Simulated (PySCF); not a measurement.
# C3H9NSi: runs on many settings

Aim: see how C3H9NSi (`C/C=N/[SiH2]C`) answers to the choice of functional, basis, grid and SCF options.

Computed with PySCF 2.14.0, with density-fitted response routines of our own, on a single molecule, in the gas phase or a continuum. Atoms are numbered from 0 throughout.

### Step 1. Starting geometry

14 atoms, charge 0, multiplicity 1; geometry from: GFN2-xTB.

Bonds of the start (Å): C0–C1 1.49, C1–N2 1.25, N2–Si3 1.72, Si3–C4 1.90, C0–H5 1.09, C0–H6 1.09, C0–H7 1.09, C1–H8 1.10, Si3–H9 1.47, Si3–H10 1.46, C4–H11 1.09, C4–H12 1.09, C4–H13 1.09.

### Step 2. Shielding tensors: B3LYP/pcSseg-1

The job: settings as JSON, then the geometry in Å.

```
{"job": {"kind": "nmr", "xc": "B3LYP", "basis": "pcSseg-1", "pop": true, "scf": {"conv": 1e-06}}, "charge": 0, "multiplicity": 1}
C      2.631193     0.287657     0.040053
C      1.381921    -0.091959     0.757312
N      0.312382    -0.321726     0.152682
Si    -1.272494    -0.792790     0.621021
C     -2.421501     0.538287    -0.086818
H      3.388993    -0.478119     0.202924
H      2.440543     0.389452    -1.024149
H      3.017396     1.223959     0.439563
H      1.482306    -0.156080     1.850938
H     -1.526636    -0.945929     2.064069
H     -1.447749    -2.079874    -0.054832
H     -2.290842     0.631738    -1.160205
H     -2.236652     1.513380     0.354634
H     -3.459537     0.281530     0.100666
```

Method: GIAO B3LYP/pcSseg-1 NMR shielding, non-relativistic, gas phase.

Run with:

```
$ OMP_NUM_THREADS=1 python probes_run.py task.json out
```

The driver reads the jobs from task.json and runs them one after another.

The log of the run:

```text
final grid: 104896 points
cycle   1  E = -463.9007005617  dE =  3.130e-01  |g| = 5.948e-01  |ddm| = 3.210e+00
cycle   2  E = -463.7564672210  dE =  1.442e-01  |g| = 9.816e-01  |ddm| = 1.595e+00
cycle   3  E = -463.9787493246  dE = -2.223e-01  |g| = 1.792e-01  |ddm| = 1.169e+00
cycle   4  E = -463.9859491682  dE = -7.200e-03  |g| = 3.247e-02  |ddm| = 1.448e-01
cycle   5  E = -463.9862044006  dE = -2.552e-04  |g| = 5.727e-03  |ddm| = 3.251e-02
cycle   6  E = -463.9862127648  dE = -8.364e-06  |g| = 2.034e-03  |ddm| = 7.834e-03
cycle   7  E = -463.9862137397  dE = -9.749e-07  |g| = 3.992e-04  |ddm| = 1.767e-03
converged SCF energy = -463.9862137397

GIAO shielding tensors (ppm)
atom      isotropic    diamagn.    paramagn.     s11        s22        s33       span
  0 C      148.049     249.917    -101.868    129.733    130.690    183.725     53.992
  1 C        5.967     252.897    -246.931    -89.940    -10.625    118.466    208.406
  2 N     -123.481     332.772    -456.253   -454.789   -157.170    241.516    696.304
  3 Si     377.004     881.556    -504.552    336.451    369.568    424.993     88.542
  4 C      184.732     251.837     -67.105    176.601    185.608    191.986     15.384
  5 H       29.636      28.115       1.521     27.544     27.829     33.535      5.992
  6 H       29.763      30.832      -1.069     27.051     28.990     33.247      6.196
  7 H       29.674      29.046       0.628     27.620     28.030     33.372      5.752
  8 H       23.022      30.980      -7.957     21.067     23.487     24.513      3.446
  9 H       26.890      30.109      -3.219     24.002     25.262     31.407      7.405
 10 H       26.901      30.442      -3.541     24.198     25.314     31.190      6.992
 11 H       31.120      31.910      -0.789     27.358     28.479     37.524     10.166
 12 H       31.631      31.810      -0.179     27.881     29.210     37.803      9.922
 13 H       31.876      28.632       3.243     28.173     28.488     38.966     10.793
```

It took 35 s on 1 thread, shared host.

Shifts follow as δ = σ(reference) − σ, with reference shieldings (ppm) from runs at the same level and on the same kind of geometry: ¹H TMS 31.83, ¹³C TMS 181.9, ²⁹Si TMS 334.5, ¹⁵N NH3 265.8. The references are single molecules in the gas phase, so shifts against H2O, NH3, PH3, H3PO4 or CFCl3 are not on the usual liquid scales and can be off by tens of ppm. Atoms listed in one row are averaged.

| atoms | environment | σ (ppm) | δ (ppm) |
| --- | --- | --- | --- |
| C1 | C=N carbon | 6.0 | 176.0 |
| C0 | methyl carbon | 148.0 | 33.9 |
| C4 | methyl carbon bonded to Si | 184.7 | -2.8 |
| H8 | hydrogen on a C=N carbon | 23.02 | 8.81 |
| H9, H10 | hydrogen on a silicon bonded to C, N | 26.90 | 4.93 |
| H5, H6, H7 | hydrogen on a methyl carbon | 29.69 | 2.14 |
| H11, H12, H13 | hydrogen on a methyl carbon bonded to Si | 31.54 | 0.29 |
| N2 | imine nitrogen | -123.5 | 389.3 |
| Si3 | silicon bonded to C, N, 2 H | 377.0 | -42.5 |

Charges from the same density, by scheme (e):

| atoms | Mulliken | IAO | Hirshfeld | ESP fit |
| --- | --- | --- | --- | --- |
| C0 | -0.15 | -0.43 | -0.11 | -0.42 |
| C1 | 0.05 | 0.09 | 0.08 | 0.54 |
| N2 | -0.52 | -0.55 | -0.24 | -0.68 |
| Si3 | 0.77 | 0.93 | 0.39 | 0.79 |
| C4 | -0.53 | -0.71 | -0.20 | -0.54 |

Mayer bond orders: C0–C1 1.02, C1–N2 1.94, N2–Si3 0.98, Si3–C4 0.96.

### Step 3. Nuclear shieldings: PBE0/pcseg-1

Same as in step 2 but for these lines:

```diff
@@ -1,2 +1,2 @@
-{"job": {"kind": "nmr", "xc": "B3LYP", "basis": "pcSseg-1", "pop": true, "scf": {"conv": 1e-06}}, "charge": 0, "multiplicity": 1}
+{"job": {"kind": "nmr", "xc": "PBE0", "basis": "pcseg-1", "pop": true}, "charge": 0, "multiplicity": 1}
 C      2.631193     0.287657     0.040053
```

Level: GIAO PBE0/pcseg-1 NMR shielding, non-relativistic, gas phase.

The log of the run:

```text
coarse grid: 11528 points
cycle   1  E = -463.5113630461  dE =  3.222e-01  |g| = 4.864e-01  |ddm| = 3.527e+00
cycle   2  E = -463.4331244367  dE =  7.824e-02  |g| = 7.609e-01  |ddm| = 1.334e+00
cycle   3  E = -463.5669462796  dE = -1.338e-01  |g| = 1.266e-01  |ddm| = 8.881e-01
cycle   4  E = -463.5706087417  dE = -3.662e-03  |g| = 2.675e-02  |ddm| = 1.214e-01
cycle   5  E = -463.5707855987  dE = -1.769e-04  |g| = 3.638e-03  |ddm| = 2.916e-02
cycle   6  E = -463.5707890219  dE = -3.423e-06  |g| = 1.521e-03  |ddm| = 5.431e-03
final grid: 104896 points
cycle   7  E = -463.5981286453  dE = -1.989e-05  |g| = 6.732e-03  |ddm| = 1.961e-02
cycle   8  E = -463.5981245669  dE =  4.078e-06  |g| = 7.868e-03  |ddm| = 1.407e-02
cycle   9  E = -463.5981406133  dE = -1.605e-05  |g| = 7.332e-04  |ddm| = 7.938e-03
cycle  10  E = -463.5981407233  dE = -1.100e-07  |g| = 2.626e-04  |ddm| = 8.357e-04
cycle  11  E = -463.5981407383  dE = -1.498e-08  |g| = 4.090e-05  |ddm| = 2.566e-04
cycle  12  E = -463.5981407387  dE = -4.649e-10  |g| = 1.236e-05  |ddm| = 6.519e-05
converged SCF energy = -463.5981407387

GIAO shielding tensors (ppm)
atom      isotropic    diamagn.    paramagn.     s11        s22        s33       span
  0 C      163.113     250.868     -87.755    145.208    145.762    198.370     53.162
  1 C       20.626     254.027    -233.401    -69.004     -3.730    134.613    203.617
  2 N      -95.451     329.530    -424.980   -409.503   -127.606    250.757    660.260
  3 Si     379.223     882.510    -503.286    336.405    375.244    426.021     89.615
  4 C      198.900     251.594     -52.694    190.173    200.419    206.108     15.936
  5 H       29.591      28.065       1.525     27.364     27.723     33.685      6.321
  6 H       29.640      30.412      -0.772     26.748     28.823     33.350      6.602
  7 H       29.627      28.896       0.731     27.433     27.936     33.512      6.079
  8 H       23.079      31.022      -7.943     20.994     23.420     24.822      3.828
  9 H       26.900      30.232      -3.331     23.898     25.261     31.542      7.644
 10 H       26.858      30.578      -3.721     24.113     25.204     31.256      7.143
 11 H       31.065      31.397      -0.332     26.928     28.316     37.952     11.025
 12 H       31.564      31.305       0.259     27.421     29.094     38.177     10.756
 13 H       31.822      28.669       3.153     27.741     28.335     39.389     11.648
```

Run time: 29 s. Hardware: 1 thread, shared host.

This run: δ C1 176.3, C0 33.8, C4 -1.9, N2 366.4, H8 8.79, H9 4.99 ppm (means over like atoms).

### Step 4. Shielding tensors: BHandHLYP/aug-pcSseg-1 in acetone

Same as in step 3 but for these lines:

```diff
@@ -1,2 +1,2 @@
-{"job": {"kind": "nmr", "xc": "PBE0", "basis": "pcseg-1", "pop": true}, "charge": 0, "multiplicity": 1}
+{"job": {"kind": "nmr", "xc": "BHandHLYP", "basis": "aug-pcSseg-1", "solvent": "acetone", "pop": false}, "charge": 0, "multiplicity": 1}
 C      2.631193     0.287657     0.040053
```

With the program's defaults for keys left out, this is: GIAO BHandHLYP/aug-pcSseg-1 NMR shielding, non-relativistic, IEF-PCM acetone.

The log of the run:

```text
coarse grid: 11528 points
cycle   1  E = -463.7778353597  dE =  4.042e-01  |g| = 4.580e-01  |ddm| = 5.277e+00
cycle   2  E = -463.7754928789  dE =  2.342e-03  |g| = 5.064e-01  |ddm| = 1.220e+00
cycle   3  E = -463.8296060759  dE = -5.411e-02  |g| = 6.704e-02  |ddm| = 7.146e-01
cycle   4  E = -463.8305006339  dE = -8.946e-04  |g| = 3.155e-02  |ddm| = 1.080e-01
cycle   5  E = -463.8307442100  dE = -2.436e-04  |g| = 2.639e-03  |ddm| = 6.295e-02
cycle   6  E = -463.8307466491  dE = -2.439e-06  |g| = 1.196e-03  |ddm| = 9.212e-03
final grid: 104896 points
cycle   7  E = -463.8539969719  dE = -1.259e-05  |g| = 2.817e-03  |ddm| = 7.229e-02
cycle   8  E = -463.8539977335  dE = -7.616e-07  |g| = 2.244e-03  |ddm| = 8.712e-03
cycle   9  E = -463.8539989863  dE = -1.253e-06  |g| = 1.528e-04  |ddm| = 2.215e-03
cycle  10  E = -463.8539989928  dE = -6.498e-09  |g| = 5.706e-05  |ddm| = 5.269e-04
cycle  11  E = -463.8539989939  dE = -1.038e-09  |g| = 1.836e-05  |ddm| = 1.801e-04
cycle  12  E = -463.8539989939  dE = -9.447e-11  |g| = 7.387e-06  |ddm| = 4.678e-05
converged SCF energy = -463.8539989939

GIAO shielding tensors (ppm)
atom      isotropic    diamagn.    paramagn.     s11        s22        s33       span
  0 C      153.071     270.269    -117.197    134.589    135.544    189.081     54.492
  1 C        0.788     249.885    -249.096    -99.490    -26.697    128.552    228.043
  2 N      -98.284     319.076    -417.361   -391.370   -145.678    242.195    633.565
  3 Si     392.221     882.136    -489.915    354.805    386.908    434.949     80.144
  4 C      189.653     279.852     -90.199    181.585    190.150    197.223     15.638
  5 H       29.431      26.181       3.250     27.178     27.354     33.761      6.583
  6 H       29.902      34.387      -4.484     27.135     29.260     33.313      6.178
  7 H       29.407      27.682       1.725     27.139     27.501     33.582      6.443
  8 H       22.815      27.723      -4.908     20.880     22.538     25.027      4.147
  9 H       27.006      30.122      -3.116     23.991     25.426     31.601      7.610
 10 H       27.204      30.595      -3.391     24.567     25.607     31.437      6.870
 11 H       31.284      36.848      -5.564     27.519     28.536     37.797     10.278
 12 H       31.587      36.228      -4.641     27.879     28.949     37.934     10.054
 13 H       31.754      31.283       0.471     27.969     28.160     39.134     11.165
```

Run time: 62 s. Hardware: 1 thread, shared host.

In short: σ C1 0.8, C0 153.1, C4 189.7, N2 -98.3, H8 22.81, H9 27.10 ppm (means over like atoms).

(Continued in part 2 of 2.)
